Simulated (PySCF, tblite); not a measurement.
**C2H9NSeSi: geometry, infrared bands and NMR shifts**

Wanted: the infrared bands and NMR shifts of C2H9NSeSi (`N[SiH2]CC[SeH]`), by calculation.

The runs use tblite 0.8.0 and PySCF 2.14.0, with density-fitted response routines of our own; the level of theory stands in each step. All values are computed, except where a source is named. Atoms count from 0, in the outputs and in this text.

## 1. Starting geometry

14 atoms, charge 0, multiplicity 1; geometry from: force field or distance geometry start.

Bonds of the start (Å): N0–Si1 1.78, Si1–C2 1.89, C2–C3 1.53, C3–Se4 1.95, N0–H5 1.06, N0–H6 1.05, Si1–H7 1.48, Si1–H8 1.47, C2–H9 1.11, C2–H10 1.11, C3–H11 1.12, C3–H12 1.09, Se4–H13 1.54.

## 2. Relaxing the molecule with GFN2-xTB

What the job is given:

```
{"job": {"kind": "relax", "xc": "GFN2-xTB", "basis": "xTB"}, "charge": 0, "multiplicity": 1}
N     -1.738400     1.069000    -0.833300
Si    -1.401800    -0.221000     0.338900
C      0.452100    -0.282700     0.703600
C      1.229800    -0.586500    -0.575800
Se     3.136000    -0.669200    -0.166100
H     -2.789700     1.101800    -0.948800
H     -1.465600     1.975000    -0.386800
H     -2.116500     0.047100     1.603200
H     -1.824400    -1.522400    -0.199200
H      0.629500    -1.061800     1.469900
H      0.751400     0.705100     1.103300
H      0.914600    -1.581900    -0.974200
H      1.050800     0.191300    -1.324900
H      3.171500     0.835900     0.138100
```

The run is started by

```
> OMP_NUM_THREADS=1 python probes_run.py task.json out
```

One launch serves the whole session: the jobs run in the order shown.

The program printed:

```text
step      E/eV     max force
  0    -454.05260    1.796
  1    -454.18655    1.011
  2    -454.26359    0.608
  3    -454.28494    0.531
  4    -454.30604    0.395
  5    -454.32016    0.443
  6    -454.34096    0.394
  7    -454.35436    0.346
  8    -454.36350    0.193
  9    -454.36815    0.219
 10    -454.37298    0.224
 11    -454.37768    0.199
 12    -454.38132    0.126
 13    -454.38355    0.104
 14    -454.38497    0.117
 15    -454.38625    0.116
 16    -454.38744    0.088
 17    -454.38848    0.081
 18    -454.38929    0.059
 19    -454.38974    0.050
 20    -454.38998    0.048
 21    -454.39020    0.051
 22    -454.39045    0.053
 23    -454.39075    0.044
 24    -454.39104    0.048
 25    -454.39129    0.037
 26    -454.39151    0.038
 27    -454.39172    0.036
 28    -454.39194    0.043
 29    -454.39215    0.044
 30    -454.39233    0.043
 31    -454.39249    0.039
 32    -454.39263    0.052
 33    -454.39278    0.052
 34    -454.39294    0.042
 35    -454.39311    0.044
 36    -454.39323    0.029
 37    -454.39332    0.035
 38    -454.39341    0.032
 39    -454.39348    0.026
 40    -454.39353    0.021
 41    -454.39355    0.010
 42    -454.39356    0.009
```

Relaxation path: (not every step is listed)

| step | energy from step 0 (eV) | largest force (eV/Å) |
| --- | --- | --- |
| 0 | 0.0000 | 1.7957 |
| 1 | -0.1340 | 1.0113 |
| 2 | -0.2110 | 0.6077 |
| 3 | -0.2323 | 0.5310 |
| 4 | -0.2534 | 0.3952 |
| 5 | -0.2676 | 0.4432 |
| 6 | -0.2884 | 0.3944 |
| 7 | -0.3018 | 0.3461 |
| 8 | -0.3109 | 0.1931 |
| 10 | -0.3204 | 0.2238 |
| 12 | -0.3287 | 0.1258 |
| 14 | -0.3324 | 0.1168 |
| 16 | -0.3348 | 0.0883 |
| 18 | -0.3367 | 0.0589 |
| 20 | -0.3374 | 0.0480 |
| 22 | -0.3379 | 0.0527 |
| 24 | -0.3384 | 0.0476 |
| 26 | -0.3389 | 0.0377 |
| 28 | -0.3393 | 0.0433 |
| 30 | -0.3397 | 0.0432 |
| 32 | -0.3400 | 0.0520 |
| 34 | -0.3403 | 0.0415 |
| 36 | -0.3406 | 0.0294 |
| 37 | -0.3407 | 0.0347 |
| 38 | -0.3408 | 0.0324 |
| 39 | -0.3409 | 0.0257 |
| 40 | -0.3409 | 0.0209 |
| 41 | -0.3410 | 0.0100 |
| 42 | -0.3410 | 0.0093 |

Close pairs (by a distance rule), those that changed most:

| bond | before (Å) | after (Å) | change (Å) |
| --- | --- | --- | --- |
| Se4–H13 | 1.536 | 1.448 | -0.088 |
| N0–Si1 | 1.775 | 1.722 | -0.053 |
| N0–H5 | 1.058 | 1.007 | -0.051 |
| N0–H6 | 1.046 | 1.008 | -0.038 |
| C3–Se4 | 1.951 | 1.988 | +0.036 |
| C3–H11 | 1.118 | 1.091 | -0.027 |
| C2–C3 | 1.528 | 1.508 | -0.020 |
| C2–H9 | 1.107 | 1.090 | -0.017 |

The end geometry stands in the next job.

## 3. Vibrational analysis with GFN2-xTB

What the job is given:

```
{"job": {"kind": "ir", "xc": "GFN2-xTB", "basis": "xTB"}, "charge": 0, "multiplicity": 1}
N     -1.752557     1.024834    -0.704905
Si    -1.469528    -0.247624     0.420492
C      0.412762    -0.247305     0.717550
C      1.173428    -0.547848    -0.549422
Se     3.143983    -0.602001    -0.293752
H     -2.676222     1.131720    -1.091176
H     -1.348888     1.933039    -0.536508
H     -2.125101    -0.121725     1.731606
H     -1.904789    -1.468568    -0.255937
H      0.659521    -0.988195     1.478235
H      0.727678     0.721217     1.112007
H      0.933410    -1.538351    -0.937589
H      0.978371     0.189904    -1.327465
H      3.247255     0.760432     0.184829
```

The program printed:

```text
mode    cm-1     km/mol
  1      62.8      1.06
  2      66.7      0.24
  3     146.3      1.06
  4     174.2      9.49
  5     186.6      5.53
  6     213.5      7.89
  7     263.1      7.30
  8     497.4     32.96
  9     534.5    178.18
 10     569.7     74.47
 11     579.1      1.85
 12     659.8     12.68
 13     684.6     93.79
 14     726.9     54.66
 15     748.2     81.26
 16     793.3    140.54
 17     833.1    236.80
 18     867.8     79.94
 19     914.0    182.01
 20    1067.6     51.46
 21    1077.7     22.17
 22    1188.2     11.84
 23    1252.0      2.18
 24    1266.2    106.27
 25    1438.1      0.10
 26    1485.6      2.51
 27    1522.0     53.71
 28    2035.9    439.82
 29    2185.4    411.87
 30    2271.4    259.31
 31    2961.3     18.89
 32    2974.3     31.65
 33    2978.8     24.05
 34    2995.8     28.39
 35    3469.4      4.53
 36    3506.2      0.97
```

The strongest bands and the atoms that carry them (share of the mass-weighted mode):

| cm⁻¹ | km/mol | atoms |
| --- | --- | --- |
| 534 | 178.2 | H5 37 %, H6 30 %, N0 17 % |
| 793 | 140.5 | H8 49 %, H7 38 % |
| 833 | 236.8 | H6 28 %, H5 19 %, N0 12 %, Si1 11 % |
| 914 | 182.0 | N0 39 %, Si1 37 % |
| 1266 | 106.3 | H9 30 %, H10 20 %, C2 19 %, H12 13 % |
| 2036 | 439.8 | H13 99 % |
| 2185 | 411.9 | H7 95 % |
| 2271 | 259.3 | H8 95 % |

## 4. NMR shieldings: PBE0/pcSseg-1

Settings changed since step 3:

```diff
@@ -1,2 +1,2 @@
-{"job": {"kind": "ir", "xc": "GFN2-xTB", "basis": "xTB"}, "charge": 0, "multiplicity": 1}
+{"job": {"kind": "nmr", "xc": "PBE0", "basis": "pcSseg-1"}, "charge": 0, "multiplicity": 1}
 N     -1.752557     1.024834    -0.704905
```

With the program's defaults for keys left out, this is: GIAO PBE0/pcSseg-1 NMR shielding, non-relativistic, gas phase.

The program printed:

```text
coarse grid: 51472 points
cycle   1  E = -2826.5341748586  dE = -7.514e-01  |g| = 7.904e-01  |ddm| = 3.348e+00
cycle   2  E = -2826.5082028685  dE =  2.597e-02  |g| = 6.850e-01  |ddm| = 9.438e-01
cycle   3  E = -2826.5857015245  dE = -7.750e-02  |g| = 1.888e-01  |ddm| = 7.157e-01
cycle   4  E = -2826.5935571829  dE = -7.856e-03  |g| = 3.033e-02  |ddm| = 1.855e-01
cycle   5  E = -2826.5937129772  dE = -1.558e-04  |g| = 9.509e-03  |ddm| = 2.780e-02
cycle   6  E = -2826.5937343883  dE = -2.141e-05  |g| = 1.710e-03  |ddm| = 7.803e-03
cycle   7  E = -2826.5937348831  dE = -4.948e-07  |g| = 6.579e-04  |ddm| = 2.081e-03
final grid: 106760 points
cycle   8  E = -2826.5937274606  dE =  8.260e-08  |g| = 9.538e-04  |ddm| = 2.134e-03
cycle   9  E = -2826.5937271798  dE =  2.809e-07  |g| = 1.427e-03  |ddm| = 2.243e-03
cycle  10  E = -2826.5937276960  dE = -5.162e-07  |g| = 5.696e-05  |ddm| = 1.304e-03
cycle  11  E = -2826.5937276969  dE = -8.622e-10  |g| = 8.638e-06  |ddm| = 6.088e-05
converged SCF energy = -2826.5937276969

GIAO shielding tensors (ppm)
atom      isotropic    diamagn.    paramagn.     s11        s22        s33       span
  0 N      262.639     316.597     -53.959    223.528    262.918    301.469     77.942
  1 Si     382.226     879.670    -497.443    348.515    366.051    432.113     83.598
  2 C      160.675     253.283     -92.608    143.076    153.693    185.256     42.180
  3 C      158.113     246.314     -88.201    133.089    164.797    176.454     43.366
  4 Se    1708.015    2996.866   -1288.851   1242.731   1594.391   2286.923   1044.192
  5 H       31.704      29.365       2.339     23.784     26.935     44.393     20.609
  6 H       31.961      32.050      -0.089     24.269     29.405     42.210     17.941
  7 H       26.677      28.940      -2.262     22.643     24.883     32.506      9.863
  8 H       27.135      29.578      -2.443     24.260     25.280     31.866      7.606
  9 H       30.389      31.439      -1.050     25.748     30.329     35.091      9.343
 10 H       30.756      33.186      -2.429     26.337     31.046     34.886      8.549
 11 H       29.673      30.146      -0.473     22.885     29.792     36.342     13.457
 12 H       28.137      30.782      -2.645     19.847     29.184     35.378     15.531
 13 H       30.006      29.731       0.275     21.283     27.444     41.291     20.008
```

Run time: 38 s. Hardware: 1 thread of Arm Neoverse N1, shared host; peak memory 0.81 GiB.

The references, computed at this level on geometries of the same kind, shield at (ppm): ¹H TMS 31.72, ¹³C TMS 186.9, ²⁹Si TMS 349.2, ¹⁵N NH3 267.7, ⁷⁷Se Me2Se 1758. Their shielding less the atom's gives the shift. The references are single molecules in the gas phase, so shifts against H2O, NH3, PH3, H3PO4 or CFCl3 are not on the usual liquid scales and can be off by tens of ppm. Atoms listed in one row are averaged.

| atoms | environment | σ (ppm) | δ (ppm) |
| --- | --- | --- | --- |
| C3 | sp3 CH2 bonded to Se | 158.1 | 28.8 |
| C2 | sp3 CH2 bonded to Si | 160.7 | 26.3 |
| H7, H8 | hydrogen on a silicon bonded to C, N | 26.91 | 4.81 |
| H11, H12 | hydrogen on an sp3 CH2 bonded to Se | 28.90 | 2.81 |
| H13 | hydrogen on a selenium bonded to C | 30.01 | 1.71 |
| H9, H10 | hydrogen on an sp3 CH2 bonded to Si | 30.57 | 1.14 |
| H5, H6 | hydrogen on a nitrogen bonded to Si | 31.83 | -0.12 |
| N0 | nitrogen bonded to Si, 2 H | 262.6 | 5.1 |
| Si1 | silicon bonded to C, N, 2 H | 382.2 | -33.1 |
| Se4 | selenium bonded to C, H | 1708 | 50 |

Charges from the same density, by scheme (e):

| atoms | Mulliken | IAO | Hirshfeld | ESP fit |
| --- | --- | --- | --- | --- |
| N0 | -0.63 | -0.84 | -0.32 | -1.06 |
| Si1 | 0.77 | 0.90 | 0.37 | 0.75 |
| C2 | -0.51 | -0.54 | -0.17 | -0.17 |
| C3 | -0.31 | -0.34 | -0.08 | -0.07 |
| Se4 | -0.16 | -0.03 | -0.04 | -0.29 |

Mayer bond orders: N0–Si1 1.03, Si1–C2 0.89, C2–C3 1.01, C3–Se4 1.03.

## 5. What came out

| quantity | value |
| --- | --- |
| strongest single infrared mode (GFN2-xTB) | 2036 cm⁻¹, 440 km/mol |
| zero-point energy (GFN2-xTB) | 64.6 kcal/mol |
| ¹³C shifts against TMS (PBE0/pcSseg-1) | 28.8, 26.3 ppm |
| ¹H shifts against TMS (PBE0/pcSseg-1, means over atoms taken as alike) | 4.81, 2.81, 1.71, 1.14, -0.12 ppm |
| ¹⁵N shifts against NH3 (PBE0/pcSseg-1) | 5.1 ppm |
| ²⁹Si shifts against TMS (PBE0/pcSseg-1) | -33.1 ppm |
| ⁷⁷Se shifts against Me2Se (PBE0/pcSseg-1) | 50 ppm |

What this shows: Relaxing lowered the energy by 0.341 eV in 42 steps; the close pair that moved most is Se4–H13, from 1.536 to 1.448 Å. All 36 modes are real, so the xTB geometry is a minimum. The strongest single mode, at 2036 cm⁻¹, moves mainly H13. GFN2-xTB is a fitted tight-binding method: band positions and strengths are rough. Its intensities can rank the bands wrongly. At PBE0/pcSseg-1: The largest span, 1044 ppm, is at Se4, where the paramagnetic term is -1289 ppm. Spin-orbit coupling is left out, which matters for shieldings and couplings at and beside the heavy atoms.
